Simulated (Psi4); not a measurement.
# SVWN5/6-31G(d) (spherical functions) run of VF5 (SMILES [F][V]([F])([F])([F])[F]), part 2 of 2

Psi4 1.11.

### 3 The distorted shape

calc.py reads:

```python
import psi4

psi4.set_memory(2200000000)
psi4.set_num_threads(1)
psi4.set_output_file('psi4.out', False)

geom = psi4.geometry("""
0 1
F     -2.09862023    -1.95088522     1.85838880
V     -0.86827624     0.40889138    -0.05422191
F      2.89398328    -1.36271930     0.18080900
F     -2.89215402    -0.43080842    -2.39171864
F      0.36240790     2.76791209    -1.96753182
F     -1.73860851     2.61187740     2.10305164
units au
symmetry c1
no_reorient
no_com
""")

options = {'basis': '6-31G*', 'puream': True, 'e_convergence': 1e-09, 'd_convergence': 1e-08, 'scf_type': 'pk', 'dft_radial_points': 99, 'dft_spherical_points': 590}
psi4.set_options(options)

e, wfn = psi4.gradient("scf", dft_functional={"name": "SVWN5", "x_functionals": {"LDA_X": {}}, "c_functionals": {"LDA_C_VWN": {}}}, molecule=geom, return_wfn=True)
psi4.oeprop(wfn, "MULLIKEN_CHARGES", "WIBERG_LOWDIN_INDICES", "MAYER_INDICES", title="SCF")
print('gradient / Eh bohr^-1')
print(e.np.round(6))
print(f'energy = {wfn.energy():.10f} Eh')
for k, v in sorted(psi4.core.scalar_variables().items()):
    print(f'{k:45s} {v:18.10f}')
```

Run with:

```sh
$ python calc.py
```

psi4.out:

```text
Psi4 1.11 release

gradient() will perform analytic gradient computation.

   => Loading Basis Set <=

    Name: 6-31G*
    Role: ORBITAL
    Keyword: BASIS

         ---------------------------------------------------------
                                   SCF
                              RKS Reference
                        1 Threads,   2098 MiB Core
         ---------------------------------------------------------

  ==> Geometry <==

    Molecular point group: c1
    Full point group: C1

    Geometry (in Bohr), charge = 0, multiplicity = 1:

       Center              X                  Y                   Z               Mass
    ------------   -----------------  -----------------  -----------------  -----------------
         F           -2.098620230000    -1.950885220000     1.858388800000    18.998403162730
         V           -0.868276240000     0.408891380000    -0.054221910000    50.943957040000
         F            2.893983280000    -1.362719300000     0.180809000000    18.998403162730
         F           -2.892154020000    -0.430808420000    -2.391718640000    18.998403162730
         F            0.362407900000     2.767912090000    -1.967531820000    18.998403162730
         F           -1.738608510000     2.611877400000     2.103051640000    18.998403162730

  Running in c1 symmetry.

  Rotational constants: A =      0.08593  B =      0.07347  C =      0.06439 [cm^-1]
  Rotational constants: A =   2576.01568  B =   2202.63904  C =   1930.29211 [MHz]
  Nuclear repulsion =  458.770774479374779

  Charge       = 0
  Multiplicity = 1
  Electrons    = 68
  Nalpha       = 34
  Nbeta        = 34

  ==> Algorithm <==

  SCF Algorithm Type is PK.
  DIIS enabled.
  MOM disabled.
  Fractional occupation disabled.
  Guess Type is SAD.
  Energy threshold   = 1.00e-09
  Density threshold  = 1.00e-08
  Integral threshold = 1.00e-12

  ==> Primary Basis <==

  Basis Set: 6-31G*
    Blend: 6-31G*
    Number of shells: 42
    Number of basis functions: 104
    Number of Cartesian functions: 114
    Spherical Harmonics?: true
    Max angular momentum: 3

  ==> DFT Potential <==

   => LibXC <=

    Version 7.1.2

   => Composite Functional: SVWN5 <=

    Slater exchange
    Vosko, Wilk & Nusair (VWN5)

    Deriv               =              1
    GGA                 =          FALSE
    Meta                =          FALSE

    Exchange Hybrid     =          FALSE
    MP2 Hybrid          =          FALSE

   => Exchange Functionals <=

    1.0000         XC_LDA_X

   => Correlation Functionals <=

    1.0000     XC_LDA_C_VWN

   => LibXC Density Thresholds  <==

    XC_LDA_C_VWN:  1.00E-15
    XC_LDA_X:  1.00E-15

   => Molecular Quadrature <=

    Radial Scheme          =       TREUTLER
    Pruning Scheme         =           NONE
    Nuclear Scheme         =       TREUTLER

    Blocking Scheme        =         OCTREE
    BS radius alpha        =              1
    Pruning alpha          =              1
    Radial Points          =             99
    Spherical Points       =            590
    Total Points           =         338274
    Total Blocks           =           2461
    Max Points             =            256
    Max Functions          =            100
    Weights Tolerance      =       1.00E-15

  ==> Integral Setup <==

  Using in-core PK algorithm.
   Calculation information:
      Number of atoms:                   6
      Number of AO shells:              42
      Number of primitives:            118
      Number of atomic orbitals:       114
      Number of basis functions:       104

      Integral cutoff                 1.00e-12
      Number of threads:                 1

  Performing in-core PK
  Using 29817060 doubles for integral storage.
  We computed 333349 shell quartets total.
  Whereas there are 408156 unique shell quartets.

  ==> DiskJK: Disk-Based J/K Matrices <==

    J tasked:                  Yes
    K tasked:                   No
    wK tasked:                  No
    Memory [MiB]:             1383
    Schwarz Cutoff:          1E-12

  Cached 100.0% of DFT collocation blocks in 0.186 [GiB].

  Minimum eigenvalue in the overlap matrix is 2.4255230254E-02.
  Reciprocal condition number of the overlap matrix is 7.6643116205E-03.
    Using symmetric orthogonalization.

  ==> Pre-Iterations <==

  SCF Guess: Superposition of Atomic Densities via on-the-fly atomic UHF (no occupation information).

   -------------------------
    Irrep   Nso     Nmo
   -------------------------
     A        104     104
   -------------------------
    Total     104     104
   -------------------------

  ==> Iterations <==

                        Total Energy        Delta E     RMS |[F,P]|

   @RKS iter SAD: -1436.74105625948209   -1.43674e+03   0.00000e+00
   @RKS iter   1: -1437.90874966707975   -1.16769e+00   6.10171e-03 ADIIS/DIIS
   @RKS iter   2: -1423.94473597393335    1.39640e+01   4.69461e-02 ADIIS/DIIS
   @RKS iter   3: -1437.64586486177632   -1.37011e+01   1.07723e-02 ADIIS/DIIS
   @RKS iter   4: -1436.53461200183074    1.11125e+00   2.00478e-02 ADIIS/DIIS
   @RKS iter   5: -1437.92717772158971   -1.39257e+00   4.73881e-03 ADIIS/DIIS
   @RKS iter   6: -1438.02877973297245   -1.01602e-01   7.61215e-04 ADIIS/DIIS
   @RKS iter   7: -1438.03053643723774   -1.75670e-03   4.48906e-04 ADIIS/DIIS
   @RKS iter   8: -1438.03127251073829   -7.36074e-04   1.18475e-04 ADIIS/DIIS
   @RKS iter   9: -1438.03131956629863   -4.70556e-05   5.34542e-05 DIIS
   @RKS iter  10: -1438.03133160369953   -1.20374e-05   6.54367e-06 DIIS
   @RKS iter  11: -1438.03133176029678   -1.56597e-07   2.11157e-06 DIIS
   @RKS iter  12: -1438.03133176720917   -6.91239e-09   1.75822e-06 DIIS
   @RKS iter  13: -1438.03133178002395   -1.28148e-08   4.31368e-07 DIIS
   @RKS iter  14: -1438.03133178038820   -3.64253e-10   3.06781e-07 DIIS
   @RKS iter  15: -1438.03133178077792   -3.89718e-10   1.43741e-08 DIIS
   @RKS iter  16: -1438.03133178077906   -1.13687e-12   2.98261e-09 DIIS
  Energy and wave function converged.

  ==> Post-Iterations <==

   Electrons on quadrature grid:
      Ntotal   =   68.0000084019 ; deviation = 8.402e-06

    Orbital Energies [Eh]
    ---------------------

    Doubly Occupied:

       1A   -195.379705     2A    -24.174262     3A    -24.174212
       4A    -24.146553     5A    -24.146541     6A    -24.073254
       7A    -22.026981     8A    -18.649716     9A    -18.648774
      10A    -18.648390    11A     -2.670149    12A     -1.761752
      13A     -1.757136    14A     -1.746402    15A     -1.117907
      16A     -1.106243    17A     -1.095824    18A     -1.072511
      19A     -0.989656    20A     -0.504446    21A     -0.489671
      22A     -0.488780    23A     -0.478438    24A     -0.467318
      25A     -0.453791    26A     -0.432557    27A     -0.418021
      28A     -0.405478    29A     -0.400110    30A     -0.392201
      31A     -0.380754    32A     -0.358002    33A     -0.312331
      34A     -0.307534

    Virtual:

      35A     -0.245750    36A     -0.239858    37A     -0.231135
      38A     -0.209013    39A     -0.127692    40A     -0.011484
      41A      0.031216    42A      0.034001    43A      0.039593
      44A      0.162001    45A      0.209559    46A      0.220963
      47A      0.260234    48A      0.768742    49A      0.778842
      50A      0.851061    51A      0.888716    52A      1.026662
      53A      1.032042    54A      1.046695    55A      1.073513
      56A      1.082236    57A      1.098698    58A      1.141093
      59A      1.141532    60A      1.189201    61A      1.202776
      62A      1.203782    63A      1.218733    64A      1.249275
      65A      1.266401    66A      1.282785    67A      1.295452
      68A      1.438037    69A      1.459378    70A      1.499323
      71A      1.502635    72A      1.517168    73A      1.567987
      74A      1.641823    75A      1.647536    76A      1.695881
      77A      1.697356    78A      1.700749    79A      1.703447
      80A      1.711148    81A      1.711203    82A      1.728534
      83A      1.759876    84A      1.772877    85A      1.774826
      86A      1.780965    87A      1.795155    88A      1.801239
      89A      1.842117    90A      1.875598    91A      1.888708
      92A      1.962874    93A      2.011579    94A      2.041218
      95A      2.093543    96A      2.188874    97A      2.241577
      98A      2.373626    99A      2.503477   100A      2.513968
     101A      2.545440   102A      2.545505   103A      2.589850
     104A      3.051572

    Final Occupation by Irrep:
              A
    DOCC [    34 ]
    NA   [    34 ]
    NB   [    34 ]

  @RKS Final Energy: -1438.03133178077906

   => Energetics <=

    Nuclear Repulsion Energy =            458.7707744793747793
    One-Electron Energy =               -2903.7354955818755116
    Two-Electron Energy =                1098.9718203613026617
    DFT Exchange-Correlation Energy =     -92.0384310395809706
    Empirical Dispersion Energy =           0.0000000000000000
    VV10 Nonlocal Energy =                  0.0000000000000000
    Total Energy =                      -1438.0313317807790554

Computation Completed

Properties will be evaluated at   0.000000,   0.000000,   0.000000 [a0]

Properties computed using the SCF density matrix

 Multipole Moments:

 ------------------------------------------------------------------------------------
     Multipole            Electronic (a.u.)      Nuclear  (a.u.)        Total (a.u.)
 ------------------------------------------------------------------------------------

 L = 1.  Multiply by 2.5417464519 to convert [e a0] to [Debye]
 Dipole X            :         50.5794230          -51.2272777           -0.6478547
 Dipole Y            :        -23.8176920           24.1228907            0.3051987
 Dipole Z            :          3.1597781           -3.2001131           -0.0403350
 Magnitude           :                                                    0.7172788

 ------------------------------------------------------------------------------------

	total time  =         14 seconds =       0.23 minutes

         ------------------------------------------------------------
                                   SCF GRAD
         ------------------------------------------------------------

  ==> Geometry <==

    Molecular point group: c1
    Full point group: C1

    Geometry (in Bohr), charge = 0, multiplicity = 1:

       Center              X                  Y                   Z               Mass
    ------------   -----------------  -----------------  -----------------  -----------------
         F           -2.098620230000    -1.950885220000     1.858388800000    18.998403162730
         V           -0.868276240000     0.408891380000    -0.054221910000    50.943957040000
         F            2.893983280000    -1.362719300000     0.180809000000    18.998403162730
         F           -2.892154020000    -0.430808420000    -2.391718640000    18.998403162730
         F            0.362407900000     2.767912090000    -1.967531820000    18.998403162730
         F           -1.738608510000     2.611877400000     2.103051640000    18.998403162730

  Nuclear repulsion =  458.770774479374779

  ==> Basis Set <==

  Basis Set: 6-31G*
    Blend: 6-31G*
    Number of shells: 42
    Number of basis functions: 104
    Number of Cartesian functions: 114
    Spherical Harmonics?: true
    Max angular momentum: 3

  ==> DirectJKGrad: Integral-Direct SCF Gradients <==

    Gradient:                    1
    J tasked:                  Yes
    K tasked:                   No
    wK tasked:                  No
    Integrals threads:           1
    Schwarz Cutoff:          1E-12

  ==> DFT Potential <==

   => LibXC <=

    Version 7.1.2

   => Composite Functional: SVWN5 <=

    Slater exchange
    Vosko, Wilk & Nusair (VWN5)

    Deriv               =              1
    GGA                 =          FALSE
    Meta                =          FALSE

    Exchange Hybrid     =          FALSE
    MP2 Hybrid          =          FALSE

   => Exchange Functionals <=

    1.0000         XC_LDA_X

   => Correlation Functionals <=

    1.0000     XC_LDA_C_VWN

   => LibXC Density Thresholds  <==

    XC_LDA_C_VWN:  1.00E-15
    XC_LDA_X:  1.00E-15

   => Molecular Quadrature <=

    Radial Scheme          =       TREUTLER
    Pruning Scheme         =           NONE
    Nuclear Scheme         =       TREUTLER

    Blocking Scheme        =         OCTREE
    BS radius alpha        =              1
    Pruning alpha          =              1
    Radial Points          =             99
    Spherical Points       =            590
    Total Points           =         338274
    Total Blocks           =           2461
    Max Points             =            256
    Max Functions          =            100
    Weights Tolerance      =       1.00E-15

  -Total Gradient:
     Atom            X                  Y                   Z
    ------   -----------------  -----------------  -----------------
       1       -0.014603731014    -0.011111427782     0.011257905639
       2       -0.059863433479     0.028201534636    -0.003729227704
       3        0.083719528346    -0.039421220731     0.005232038040
       4       -0.007727122077    -0.005365117969    -0.011586273339
       5        0.000455515304     0.017762814104    -0.012152211755
       6       -0.001932539507     0.009910621023     0.010980657517

	total time  =         13 seconds =       0.22 minutes

Properties will be evaluated at   0.000000,   0.000000,   0.000000 [a0]

Properties computed using the SCF density matrix

  Mulliken Charges: (a.u.)
   Center  Symbol    Alpha    Beta     Spin     Total
       1     F     4.63697  4.63697  0.00000 -0.27394
       2     V    10.82420 10.82420  0.00000  1.35159
       3     F     4.65381  4.65381  0.00000 -0.30761
       4     F     4.62404  4.62404  0.00000 -0.24807
       5     F     4.63697  4.63697  0.00000 -0.27393
       6     F     4.62402  4.62402  0.00000 -0.24804

   Total alpha = 34.00000, Total beta = 34.00000, Total charge = -0.00000

  Mayer Bond Indices:

  Irrep: 1 Size: 6 x 6

                 1                   2                   3                   4                   5

    1     0.00000000000000     1.07885902137407     0.02652137306546     0.04057258774825     0.08800555951274
    2     1.07885902137407     0.00000000000000     1.02882503856152     1.11213390561743     1.07885986630451
    3     0.02652137306546     1.02882503856152     0.00000000000000     0.04019430736840     0.02652120610302
    4     0.04057258774825     1.11213390561743     0.04019430736840     0.00000000000000     0.04057255353585
    5     0.08800555951274     1.07885986630451     0.02652120610302     0.04057255353585     0.00000000000000
    6     0.04057888518621     1.11218965877104     0.04017799681944     0.05927309861843     0.04057890602987

                 6

    1     0.04057888518621
    2     1.11218965877104
    3     0.04017799681944
    4     0.05927309861843
    5     0.04057890602987
    6     0.00000000000000

  Atomic Valences:

 #  #
 Irrep: 1
      1:    1.274537426886717
      2:    5.410867490628576
      3:    1.162239921917838
      4:    1.292746452888363
      5:    1.274538091485990
      6:    1.292798545425004

  Wiberg Bond Indices using Orthogonal Lowdin Orbitals:

  Irrep: 1 Size: 6 x 6

                 1                   2                   3                   4                   5

    1     0.00000000000000     1.47527373203143     0.04146180180799     0.06221225944015     0.10755755228529
    2     1.47527373203143     0.00000000000000     1.11509889986617     1.56345237753996     1.47528109305934
    3     0.04146180180799     1.11509889986617     0.00000000000000     0.04822058109838     0.04146159511897
    4     0.06221225944015     1.56345237753996     0.04822058109838     0.00000000000000     0.06221171784330
    5     0.10755755228529     1.47528109305934     0.04146159511897     0.06221171784330     0.00000000000000
    6     0.06220488283506     1.56358770780359     0.04820722173850     0.07141473337888     0.06220483996209

                 6

    1     0.06220488283506
    2     1.56358770780359
    3     0.04820722173850
    4     0.07141473337888
    5     0.06220483996209
    6     0.00000000000000

  Atomic Valences:

 #  #
 Irrep: 1
      1:    1.748710228399911
      2:    7.192693810300495
      3:    1.294450099630015
      4:    1.807511669300673
      5:    1.748716798268985
      6:    1.807619385718128
```

The script printed:

```text
gradient / Eh bohr^-1
[[-0.014604 -0.011111  0.011258]
 [-0.059863  0.028202 -0.003729]
 [ 0.08372  -0.039421  0.005232]
 [-0.007727 -0.005365 -0.011586]
 [ 0.000456  0.017763 -0.012152]
 [-0.001933  0.009911  0.010981]]
energy = -1438.0313317808 Eh
CURRENT ENERGY                                  -1438.0313317808
CURRENT REFERENCE ENERGY                        -1438.0313317808
DD SOLVATION ENERGY                                 0.0000000000
DFT FUNCTIONAL TOTAL ENERGY                     -1438.0313317808
DFT TOTAL ENERGY                                -1438.0313317808
DFT VV10 ENERGY                                     0.0000000000
DFT XC ENERGY                                     -92.0384310396
GRID ELECTRONS ALPHA                               34.0000042010
GRID ELECTRONS BETA                                34.0000042010
GRID ELECTRONS TOTAL                               68.0000084019
NUCLEAR REPULSION ENERGY                          458.7707744794
ONE-ELECTRON ENERGY                             -2903.7354955819
PCM POLARIZATION ENERGY                             0.0000000000
PE ENERGY                                           0.0000000000
SCF ITERATION ENERGY                            -1438.0313317808
SCF ITERATIONS                                     16.0000000000
SCF TOTAL ENERGY                                -1438.0313317808
TWO-ELECTRON ENERGY                              1098.9718203613
XC GRID RADIAL POINTS                              99.0000000000
XC GRID SPHERICAL POINTS                          590.0000000000
XC GRID TOTAL POINTS                           338274.0000000000
```

Wall time 29 s (1 thread of AMD EPYC 7R43 (Zen 3), shared host); peak memory 0.66 GiB.

### 4 Results

The summary covers parts 1 to 2.

At SVWN5/6-31G* (spherical functions):

| quantity | value |
| --- | --- |
| first shape: total energy | -1438.10367 Eh |
| first shape: dipole moment | 0.00 D |
| first shape: HOMO energy | -9.81 eV |
| first shape: LUMO energy | -6.00 eV |
| first shape: HOMO–LUMO gap | 3.81 eV |
| first shape: largest force on an atom | 0.536 eV/Å |
| distorted shape: total energy | -1438.03133 Eh |
| distorted shape: dipole moment | 1.82 D |
| distorted shape: HOMO energy | -8.37 eV |
| distorted shape: LUMO energy | -6.69 eV |
| distorted shape: HOMO–LUMO gap | 1.68 eV |
| distorted shape: largest force on an atom | 4.766 eV/Å |
| energy change with the V2–F3 bond stretched from 1.695 to 2.204 Å | 1.968 eV |

In words: With the V2–F3 bond stretched from 1.695 to 2.204 Å the energy rises by 1.97 eV (190 kJ/mol). The first shape isn't relaxed at this level, so the change isn't measured from a minimum. The largest force (first shape) is 0.54 eV/Å: the shape isn't a stationary point for this species at this level. Mulliken charges (distorted shape) run from -0.31 on F3 to +1.35 on V2; they depend strongly on the basis.
